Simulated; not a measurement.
**SrCo2P2 (I4/mmm): equation of state**

The task here is to estimate one member of a computed series from the others.

Computed with an electronic-structure code (DFT PBE, scalar-relativistic, plane waves, PAW, unless a step's input says otherwise).

These runs use a low cutoff (300 eV) and a coarse mesh on purpose, to show what cheap settings give: their numbers aren't properties of the material.

## Starting point

The structure is tetragonal, space group I4/mmm (No. 139). Conventional cell: a = 3.779 Å, b = 3.779 Å, c = 11.616 Å, α = 90.00°, β = 90.00°, γ = 90.00°. Around Sr (site symmetry 4/mmm) lie 8 P at 3.19 Å and 8 Co at 3.46 Å. Around Co (site symmetry -4m2) lie 4 P at 2.21 Å. P (site symmetry 4mm) is surrounded by 4 Co at 2.21 Å and 4 Sr at 3.19 Å.

As a file:

```
CELL_PARAMETERS angstrom
-1.88959 1.88959 5.80806
1.88959 -1.88959 5.80806
1.88959 1.88959 -5.80806
ATOMIC_POSITIONS crystal
Sr 0.00000 0.00000 0.00000
Co 0.75000 0.25000 0.50000
Co 0.25000 0.75000 0.50000
P 0.34949 0.34949 0.00000
P 0.65051 0.65051 0.00000
```

An earlier run at PBE left this cell at 16.590 Å³/atom and 0.00 GPa (6×6×6 mesh).

Volume factors to run: 0.980, 1.020, 0.960, 1.040.

Set-up of the first run:

File input.yaml:

```yaml
crystal:
  lattice:
    - [-1.8769068567, 1.8769068567, 5.7690805046]
    - [1.8769068567, -1.8769068567, 5.7690805046]
    - [1.8769068567, 1.8769068567, -5.7690805046]
  atoms:
    - { symbol: Sr, position: [0.0, 0.0, 0.0] }
    - { symbol: Co, position: [0.75, 0.25, 0.5], spin: 0.4 }
    - { symbol: Co, position: [0.25, 0.75, 0.5], spin: 0.4 }
    - { symbol: P, position: [0.3494912129, 0.3494912129, 0.0] }
    - { symbol: P, position: [0.6505087871, 0.6505087871, 0.0] }
basis:
  ecutwfc: 300
  ecutrho_ratio: 4
kpoints:
  mp_grid: { grid: [6, 6, 6] }
hamiltonian:
  xc: pbe
scf:
  occupations: { method: gaussian, width: 0.05 }
output:
  forces: true
  stress: true
  eigenvalues: true
  populations: true
magnetization:
  spin_polarized: true
relax:
  f_tol: 0.01
  max_steps: 40
  cell: { stress_tol: 0.1, fix: [volume] }
```

Command:

```sh
dft run input.yaml --threads 1 --pin off --max-ram 2560MiB --backend cpu --events-out ev --progress --plain --runs-dir out
```

Among the steps run: Scaling the volume by 0.980; Volume × 1.020; Volume × 0.960; At 1.040 of the relaxed volume.

One table of the session follows, with a row left open; its other results are not shown here.

```
volume (Å³/atom)  energy (meV/atom)  pressure (GPa)  moment of atom 2 (μB)
          15.927               6.04            3.64                   0.29
          16.259               1.15            1.69                   0.33
          16.590               0.00            0.00                   0.37
          16.922                  ?               ?                      ?
          17.254               5.09           -2.76                   0.49
```

**Question.** Estimate the row for volume (Å³/atom) = 16.922.

Worked estimate for «energy (meV/atom)». A straight line through the neighbours (16.590, 0.00) and (17.254, 5.09) gives 0.00 + (5.09 − 0.00) × (16.922 − 16.590) / (17.254 − 16.590) = 2.54; a parabola fitted to 3 rows on both sides gives 1.31.

As computed: energy (meV/atom): 0.74; pressure (GPa): -1.26; moment of atom 2 (μB): 0.47. In «energy (meV/atom)» the line misses by +1.80 and the parabola by +0.57.

volume (Å³/atom), energy (meV/atom) and a bar:
```
    15.93        6.0 ##############################
    16.26        1.1 ######
    16.59        0.0 
    16.92        0.7 ####
    17.25        5.1 #########################
```

To keep in mind: Warnings in the runs' records: cutoff below recommended, stability check not made.

Timing: 5 of the runs behind this (inputs of 5 atoms) took 47 s to 2 min of wall time each (median 84 s), on one thread of Arm Neoverse V1. The hosts were shared, and the program was a development build.
